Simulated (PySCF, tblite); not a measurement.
# C₆H₉FSeSi: geometry, infrared bands and NMR shifts

What infrared bands and NMR shifts should C₆H₉FSeSi (`C#C[C@@H]1[SiH2][C@@H](F)[C@@H]1[Se]C`) show?

Computed with tblite 0.8.0 and PySCF 2.14.0, with density-fitted response routines of our own, on a single molecule in the gas phase. Atoms are numbered from 0 throughout.

## 1. The molecule as given

18 atoms, charge 0, multiplicity 1; geometry from: force field or distance geometry start.

Bonds of the start (Å): C0–C1 1.20, C1–C2 1.45, C2–Si3 1.84, Si3–C4 1.85, C4–F5 1.38, C4–C6 1.54, C6–Se7 1.95, Se7–C8 1.96, C6–C2 1.48, C0–H9 1.09, C2–H10 1.12, Si3–H11 1.46, Si3–H12 1.45, C4–H13 1.12, C6–H14 1.12, C8–H15 1.10, C8–H16 1.10, C8–H17 1.10.

## 2. Optimising the geometry with GFN2-xTB

Job settings and geometry (Å):

```
{"job": {"kind": "relax", "xc": "GFN2-xTB", "basis": "xTB"}, "charge": 0, "multiplicity": 1}
C     -2.770600     1.846700     0.621600
C     -2.118100     1.142000    -0.095900
C     -1.321000     0.272400    -0.941100
Si    -1.256700    -1.439100    -0.273100
C      0.240800    -1.048000    -1.282800
F      0.066200    -1.121600    -2.648300
C      0.152600     0.433600    -0.883900
Se     0.956800     0.597900     0.884800
C      2.864900     0.218600     0.624500
H     -3.373500     2.482600     1.264400
H     -1.672700     0.277400    -2.005400
H     -1.052000    -1.553900     1.168600
H     -2.219600    -2.356500    -0.852200
H      1.204800    -1.449400    -0.891100
H      0.591300     1.144700    -1.623400
H      3.320100    -0.241400     1.517500
H      3.018300    -0.383100    -0.286200
H      3.359600     1.183300     0.425600
```

Run with:

```sh
OMP_NUM_THREADS=1 python probes_run.py task.json out
```

The driver reads the jobs from task.json and runs them one after another.

What it wrote:

```text
step      E/eV     max force
  0    -732.57889    4.427
  1    -732.97758    3.243
  2    -732.96982    6.914
  3    -733.18324    1.081
  4    -733.26739    0.998
  5    -733.39527    1.275
  6    -733.41988    0.697
  7    -733.43955    0.427
  8    -733.45019    0.603
  9    -733.46652    0.567
 10    -733.48079    0.446
 11    -733.49484    0.400
 12    -733.50610    0.481
 13    -733.51619    0.287
 14    -733.52505    0.303
 15    -733.53336    0.250
 16    -733.53952    0.257
 17    -733.54364    0.177
 18    -733.54706    0.164
 19    -733.55095    0.170
 20    -733.55591    0.247
 21    -733.56123    0.249
 22    -733.56553    0.170
 23    -733.56876    0.148
 24    -733.57231    0.187
 25    -733.57757    0.256
 26    -733.58449    0.238
 27    -733.59119    0.195
 28    -733.59663    0.260
 29    -733.60141    0.266
 30    -733.60602    0.186
 31    -733.61056    0.168
 32    -733.61416    0.148
 33    -733.61703    0.168
 34    -733.61990    0.169
 35    -733.62306    0.126
 36    -733.62581    0.104
 37    -733.62770    0.106
 38    -733.62915    0.133
 39    -733.63064    0.124
 40    -733.63227    0.102
 41    -733.63396    0.105
 42    -733.63559    0.101
 43    -733.63723    0.118
 44    -733.63897    0.122
 45    -733.64078    0.150
 46    -733.64280    0.112
 47    -733.64513    0.095
 48    -733.64687    0.103
 49    -733.64878    0.140
 50    -733.65107    0.154
 51    -733.65388    0.133
 52    -733.65661    0.113
 53    -733.65857    0.101
 54    -733.65984    0.114
 55    -733.66109    0.104
 56    -733.66255    0.096
 57    -733.66364    0.057
 58    -733.66419    0.041
 59    -733.66454    0.040
 60    -733.66500    0.057
 61    -733.66571    0.076
 62    -733.66653    0.070
 63    -733.66717    0.060
 64    -733.66763    0.061
 65    -733.66816    0.061
 66    -733.66904    0.078
 67    -733.66999    0.069
 68    -733.67080    0.066
 69    -733.67153    0.075
 70    -733.67243    0.082
 71    -733.67376    0.090
 72    -733.67521    0.087
 73    -733.67625    0.137
 74    -733.67691    0.081
 75    -733.67739    0.053
 76    -733.67777    0.059
 77    -733.67834    0.061
 78    -733.67923    0.073
 79    -733.68029    0.072
 80    -733.68160    0.093
 81    -733.68296    0.092
 82    -733.68409    0.092
 83    -733.68487    0.079
 84    -733.68539    0.063
 85    -733.68575    0.074
 86    -733.68624    0.055
 87    -733.68671    0.047
 88    -733.68706    0.043
 89    -733.68754    0.060
 90    -733.68807    0.060
 91    -733.68862    0.060
 92    -733.68909    0.060
 93    -733.68953    0.058
 94    -733.69003    0.049
 95    -733.69063    0.062
 96    -733.69135    0.078
 97    -733.69225    0.070
 98    -733.69347    0.068
 99    -733.69410    0.055
100    -733.69476    0.056
101    -733.69541    0.055
102    -733.69604    0.058
103    -733.69672    0.055
104    -733.69721    0.055
105    -733.69770    0.065
106    -733.69810    0.058
107    -733.69856    0.058
108    -733.69929    0.069
109    -733.69968    0.098
110    -733.70045    0.057
111    -733.70096    0.043
112    -733.70130    0.044
113    -733.70160    0.041
114    -733.70198    0.037
115    -733.70221    0.030
116    -733.70235    0.030
117    -733.70252    0.027
118    -733.70285    0.035
119    -733.70306    0.038
120    -733.70339    0.037
121    -733.70374    0.039
122    -733.70412    0.044
123    -733.70443    0.037
124    -733.70472    0.034
125    -733.70513    0.054
126    -733.70564    0.059
127    -733.70612    0.044
128    -733.70642    0.035
129    -733.70657    0.028
130    -733.70668    0.022
131    -733.70677    0.034
132    -733.70689    0.027
133    -733.70703    0.032
134    -733.70724    0.030
135    -733.70747    0.033
136    -733.70774    0.033
137    -733.70803    0.033
138    -733.70836    0.033
139    -733.70863    0.032
140    -733.70873    0.050
141    -733.70894    0.036
142    -733.70909    0.027
143    -733.70933    0.021
144    -733.70954    0.034
145    -733.70978    0.042
146    -733.71002    0.035
147    -733.71021    0.028
148    -733.71038    0.034
149    -733.71061    0.040
150    -733.71089    0.043
151    -733.71133    0.051
152    -733.71173    0.069
153    -733.71224    0.062
154    -733.71228    0.139
155    -733.71321    0.167
156    -733.71389    0.052
157    -733.71544    0.091
158    -733.71635    0.097
159    -733.71764    0.122
160    -733.71888    0.116
161    -733.70978    0.315
162    -733.72100    0.083
163    -733.72230    0.093
164    -733.72135    0.286
165    -733.72555    0.092
166    -733.72730    0.096
167    -733.72693    0.357
168    -733.73163    0.065
169    -733.73328    0.062
170    -733.73295    0.272
171    -733.73653    0.082
172    -733.73731    0.070
173    -733.73784    0.101
174    -733.73873    0.089
175    -733.73902    0.047
176    -733.73939    0.040
177    -733.73954    0.042
178    -733.73971    0.031
179    -733.73985    0.034
180    -733.73995    0.027
181    -733.74004    0.034
182    -733.74012    0.030
183    -733.74020    0.034
184    -733.74028    0.021
185    -733.74036    0.027
186    -733.74048    0.030
187    -733.74063    0.034
188    -733.74079    0.044
189    -733.74093    0.027
190    -733.74102    0.033
191    -733.74110    0.022
192    -733.74121    0.020
193    -733.74131    0.020
194    -733.74137    0.014
195    -733.74142    0.018
196    -733.74146    0.019
197    -733.74154    0.028
198    -733.74164    0.032
199    -733.74178    0.036
200    -733.74193    0.029
201    -733.74211    0.031
202    -733.74228    0.025
203    -733.74248    0.025
204    -733.74265    0.027
205    -733.74284    0.027
206    -733.74299    0.030
207    -733.74313    0.028
208    -733.74323    0.025
209    -733.74331    0.014
210    -733.74335    0.013
211    -733.74338    0.011
212    -733.74340    0.010
213    -733.74342    0.009
```

Along the way: (not every step is listed) (the energy doesn't fall at every step)

```csv
step,energy from step 0 (eV),largest force (eV/Å)
0,0.0000,4.4275
1,-0.3987,3.2435
2,-0.3909,6.9143
3,-0.6043,1.0813
4,-0.6885,0.9980
5,-0.8164,1.2751
6,-0.8410,0.6967
7,-0.8607,0.4268
8,-0.8713,0.6033
28,-1.0177,0.2596
48,-1.0680,0.1032
68,-1.0919,0.0656
88,-1.1082,0.0432
108,-1.1204,0.0691
128,-1.1275,0.0347
148,-1.1315,0.0336
168,-1.1527,0.0647
188,-1.1619,0.0437
208,-1.1643,0.0245
209,-1.1644,0.0144
210,-1.1645,0.0126
211,-1.1645,0.0112
212,-1.1645,0.0102
213,-1.1645,0.0086
```

Distances of close pairs at the start and the end, largest changes first:

```csv
bond,before (Å),after (Å),change (Å)
C2–Si3,1.838,1.933,+0.095
Si3–C4,1.848,1.930,+0.082
C2–C6,1.483,1.546,+0.062
C0–H9,1.087,1.049,-0.038
C6–Se7,1.950,1.984,+0.035
C2–H10,1.121,1.092,-0.029
C6–H14,1.116,1.094,-0.022
C4–H13,1.115,1.094,-0.021
```

The final coordinates are the input of the step that follows.

## 3. Vibrational analysis with GFN2-xTB

Job settings and geometry (Å):

```
{"job": {"kind": "ir", "xc": "GFN2-xTB", "basis": "xTB"}, "charge": 0, "multiplicity": 1}
C     -2.403138     1.435622     1.310032
C     -1.930001     0.995345     0.300314
C     -1.349382     0.443978    -0.896292
Si    -1.665776    -1.454520    -1.076826
C      0.145968    -1.311601    -0.427225
F      1.136866    -2.029570    -1.071044
C      0.167803     0.181365    -0.762846
Se     1.108401     1.332892     0.551469
C      2.903921     0.730285     0.072895
H     -2.815898     1.841381     2.184589
H     -1.592946     1.095798    -1.737446
H     -2.629632    -2.062580    -0.171513
H     -1.724385    -1.905419    -2.462658
H      0.276151    -1.503101     0.642183
H      0.678710     0.333288    -1.717823
H      3.597301     1.199631     0.764734
H      2.956497    -0.351277     0.167150
H      3.130781     1.034803    -0.946109
```

What it wrote:

```text
mode    cm-1     km/mol
  1      36.9      1.41
  2      49.6      3.87
  3      91.3      0.46
  4     117.9      3.70
  5     134.0      0.12
  6     159.2      0.08
  7     185.0      0.43
  8     220.7      2.01
  9     283.5      6.20
 10     306.5      6.13
 11     331.3      1.01
 12     373.7      4.62
 13     465.1      3.28
 14     471.3     54.80
 15     561.2     18.49
 16     572.0     12.10
 17     600.7    104.17
 18     622.4    121.51
 19     648.6      3.19
 20     698.2     44.56
 21     703.7     18.78
 22     721.6     61.55
 23     743.4    231.04
 24     874.0     19.15
 25     883.0      6.29
 26     915.5      8.77
 27     987.9      5.83
 28    1046.6     60.23
 29    1075.5     10.73
 30    1088.1     32.14
 31    1112.2     10.96
 32    1167.9     20.69
 33    1200.2      8.94
 34    1247.3      7.87
 35    1284.3     13.92
 36    1289.0      6.13
 37    1434.7      6.03
 38    1437.5      4.74
 39    2269.9     16.42
 40    2316.5    244.57
 41    2340.2    308.43
 42    2924.4      6.66
 43    2930.8     28.19
 44    2951.1     29.00
 45    3004.0      9.78
 46    3016.9      8.70
 47    3034.9     11.25
 48    3397.5      8.20
```

Which atoms move in the most intense modes:

```csv
cm⁻¹,km/mol,atoms
471,54.8,"H11 36 %, H12 26 %, Si3 19 %"
601,104.2,"H12 35 %, H11 29 %, H9 16 %"
622,121.5,"H9 59 %, H12 10 %"
722,61.5,"C2 34 %, H11 18 %, H12 13 %, H9 10 %"
743,231.0,"H12 29 %, H11 23 %, Si3 18 %, C2 12 %"
1047,60.2,"C4 50 %, F5 17 %, H14 16 %, H13 11 %"
2316,244.6,H12 96 %
2340,308.4,H11 95 %
```

## 4. Nuclear shieldings: PBE0/pcSseg-1

Same as in step 3 but for these lines:

```diff
@@ -1,2 +1,2 @@
-{"job": {"kind": "ir", "xc": "GFN2-xTB", "basis": "xTB"}, "charge": 0, "multiplicity": 1}
+{"job": {"kind": "nmr", "xc": "PBE0", "basis": "pcSseg-1"}, "charge": 0, "multiplicity": 1}
 C     -2.403138     1.435622     1.310032
```

With the program's defaults for keys left out, this is: GIAO PBE0/pcSseg-1 NMR shielding, non-relativistic, gas phase.

What it wrote:

```text
coarse grid: 72376 points
cycle   1  E = -3023.6712908843  dE =  6.703e-02  |g| = 8.479e-01  |ddm| = 4.209e+00
cycle   2  E = -3023.6532193217  dE =  1.807e-02  |g| = 7.785e-01  |ddm| = 1.150e+00
cycle   3  E = -3023.7360165411  dE = -8.280e-02  |g| = 2.275e-01  |ddm| = 7.044e-01
cycle   4  E = -3023.7432160811  dE = -7.200e-03  |g| = 8.787e-02  |ddm| = 2.081e-01
cycle   5  E = -3023.7448144453  dE = -1.598e-03  |g| = 3.130e-02  |ddm| = 9.299e-02
cycle   6  E = -3023.7450352895  dE = -2.208e-04  |g| = 6.152e-03  |ddm| = 2.615e-02
cycle   7  E = -3023.7450443386  dE = -9.049e-06  |g| = 1.614e-03  |ddm| = 7.246e-03
final grid: 152200 points
cycle   8  E = -3023.7450472229  dE =  8.855e-07  |g| = 2.497e-03  |ddm| = 5.490e-03
cycle   9  E = -3023.7450446954  dE =  2.527e-06  |g| = 4.054e-03  |ddm| = 6.715e-03
cycle  10  E = -3023.7450488653  dE = -4.170e-06  |g| = 2.122e-04  |ddm| = 4.035e-03
cycle  11  E = -3023.7450488732  dE = -7.954e-09  |g| = 5.076e-05  |ddm| = 2.016e-04
cycle  12  E = -3023.7450488736  dE = -3.838e-10  |g| = 1.635e-05  |ddm| = 4.215e-05
converged SCF energy = -3023.7450488736

GIAO shielding tensors (ppm)
atom      isotropic    diamagn.    paramagn.     s11        s22        s33       span
  0 C      107.723     259.218    -151.495     34.554     46.691    241.924    207.369
  1 C       99.163     260.467    -161.303     -4.167      8.522    293.136    297.303
  2 C      172.767     251.650     -78.883    157.038    173.856    187.406     30.367
  3 Si     377.929     879.462    -501.533    341.876    375.931    415.980     74.104
  4 C       83.092     247.271    -164.179     48.694     74.038    126.544     77.850
  5 F      381.789     472.786     -90.996    309.198    369.484    466.686    157.488
  6 C      128.962     251.399    -122.437    100.840    135.933    150.114     49.274
  7 Se    1475.064    2998.239   -1523.175    902.896   1430.268   2092.026   1189.131
  8 C      172.782     248.002     -75.220    157.585    173.792    186.969     29.384
  9 H       30.009      34.911      -4.903     24.576     25.231     40.219     15.643
 10 H       28.917      28.358       0.559     23.649     27.659     35.443     11.793
 11 H       26.843      27.919      -1.075     23.849     24.356     32.325      8.476
 12 H       26.849      28.783      -1.934     24.038     24.611     31.897      7.858
 13 H       26.026      30.096      -4.071     23.471     25.593     29.013      5.543
 14 H       27.911      33.712      -5.801     24.207     27.742     31.783      7.576
 15 H       30.051      28.550       1.501     24.243     26.439     39.471     15.228
 16 H       29.262      30.313      -1.051     22.659     28.449     36.678     14.018
 17 H       29.348      29.418      -0.070     23.599     26.759     37.687     14.088
```

Run time: 99 s. Hardware: 1 thread of Arm Neoverse N1, shared host; peak memory 0.96 GiB.

Shifts follow as δ = σ(reference) − σ, with reference shieldings (ppm) from runs at the same level and on the same kind of geometry: 1H TMS 31.72, 13C TMS 186.9, 29Si TMS 349.2, 19F CFCl3 170.9, 77Se Me2Se 1758. The references are single molecules in the gas phase, so shifts against H2O, NH3, PH3, H3PO4 or CFCl3 are not on the usual liquid scales and can be off by tens of ppm. Atoms listed in one row are averaged.

```csv
atoms,environment,σ (ppm),δ (ppm)
C4,sp3 CH bonded to F and Si,83.1,103.8
C1,alkyne carbon,99.2,87.8
C0,terminal alkyne carbon,107.7,79.2
C6,sp3 CH bonded to Se,129.0,58.0
C2,propargylic sp3 CH bonded to Si,172.8,14.2
C8,methyl carbon bonded to Se,172.8,14.1
H13,hydrogen on an sp3 CH bonded to F and Si,26.03,5.69
H11,"hydrogen on a silicon bonded to 2 C, in a 4-membered ring",26.84,4.87
H12,"hydrogen on a silicon bonded to 2 C, in a 4-membered ring",26.85,4.87
H14,hydrogen on an sp3 CH bonded to Se,27.91,3.81
H10,hydrogen on a propargylic sp3 CH bonded to Si,28.92,2.80
"H15, H16, H17",hydrogen on a methyl carbon bonded to Se,29.55,2.16
H9,hydrogen on a terminal alkyne carbon,30.01,1.71
Si3,"silicon bonded to 2 C, 2 H, in a 4-membered ring",377.9,-28.8
F5,fluorine on an sp3 carbon,381.8,-210.8
Se7,selenium bonded to 2 C,1475,283
```

Charges from the same density, by scheme (e):

```csv
atoms,Mulliken,IAO,Hirshfeld,ESP fit
C0,-0.39,-0.25,-0.12,-0.45
C1,0.30,-0.04,-0.05,0.09
C2,-0.43,-0.38,-0.10,-0.23
Si3,0.68,0.74,0.36,0.39
C4,0.06,-0.08,-0.03,0.09
F5,-0.33,-0.32,-0.12,-0.23
C6,-0.32,-0.23,-0.05,-0.49
Se7,-0.06,0.13,0.03,-0.01
C8,-0.34,-0.54,-0.14,-0.60
```

Mayer bond orders: C0–C1 2.49, C1–C2 0.99, C2–Si3 0.86, Si3–C4 0.89, C4–F5 0.84, C4–C6 0.91, C6–Se7 1.01, Se7–C8 1.02, C6–C2 0.96.

Ring of atoms C2, Si3, C4, C6: NICS(0) -2.0, NICS(1) -1.9, NICS(1)zz 3.2 ppm (means of both faces).

## 5. Outcome

| quantity | value |
| --- | --- |
| strongest single infrared mode (GFN2-xTB) | 2340 cm⁻¹, 308 km/mol |
| zero-point energy (GFN2-xTB) | 77.7 kcal/mol |
| 13C shifts against TMS (PBE0/pcSseg-1) | 103.8, 87.8, 79.2, 58.0, 14.2, 14.1 ppm |
| 1H shifts against TMS (PBE0/pcSseg-1, means over atoms taken as alike) | 5.69, 4.87, 4.87, 3.81, 2.80, 2.16, 1.71 ppm |
| 29Si shifts against TMS (PBE0/pcSseg-1) | -28.8 ppm |
| 19F shifts against CFCl3 (PBE0/pcSseg-1) | -210.8 ppm |
| 77Se shifts against Me2Se (PBE0/pcSseg-1) | 283 ppm |

In words: The optimisation took 213 steps and gained 1.165 eV; among the close pairs (by a distance rule), C2–Si3 changed most, from 1.838 to 1.933 Å. No mode is imaginary among the 48: a minimum at this level. The strongest single mode, at 2340 cm⁻¹, moves mainly H11. Unscaled tight-binding wavenumbers are off by several per cent, some by more. Its intensities can rank the bands wrongly. H13 (hydrogen on an sp3 CH bonded to F and Si) lies farthest downfield among hydrogen, at 5.69 ppm; its carbon carries F, an electronegative neighbour. At PBE0/pcSseg-1: The widest tensor belongs to Se7: span 1189 ppm, with a paramagnetic part of -1523 ppm. Spin-orbit coupling is left out, which matters for shieldings and couplings at and beside the heavy atoms.
